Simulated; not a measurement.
# SiAgBr6: a trial structure relaxed, part 2 of 2

The task: take a trial cell of SiAgBr6 to zero force and stress.

DFT PBE, scalar-relativistic, plane waves, PAW. The steps go on from the part before.

## Step 5: Summary of results

This closing draws on all 2 parts. Changes of volume or cell count from the first structure of part 1.

```
                              quantity                                                                      value
symmetry at the end (tolerance 0.05 Å)                                                space group Pm-3m (No. 221)
                     conventional cell  a = 8.187 Å, b = 8.187 Å, c = 8.187 Å, α = 90.00°, β = 90.00°, γ = 90.00°
                                volume                                                              68.59 Å³/atom
              energy over the elements                                                              +0.04 eV/atom
                       gap on the mesh                                                               none (metal)
```

**Reading.** The space group Pm-3m (No. 221) is kept, and the volume per atom grows by 138.0 % from the first guess. The formation energy of this structure is too near zero to say whether it is bound against the elements. No finished test with a distortion of lower symmetry is shown, so the end may be a saddle point. The final runs have no spin polarisation, so no magnetic state was tried and one may lie lower. Where forces pass 15 eV/Å atoms stand far too close, the PAW spheres overlap strongly and those numbers are rough.

Wall time of the runs with 8 atoms in the input, where recorded: PBE single point, 10 s; PBE cell relaxation (2 runs), 2.6 to 3.5 min each. They ran on one thread of AMD EPYC 7R43 (Zen 3). Launch command: `dft run input.yaml --threads 1 --pin off --max-ram 2048MiB --backend cpu --events-out ev --progress --plain --runs-dir out`. This isn't a like-for-like benchmark. The hosts were shared, and the program was a development build.
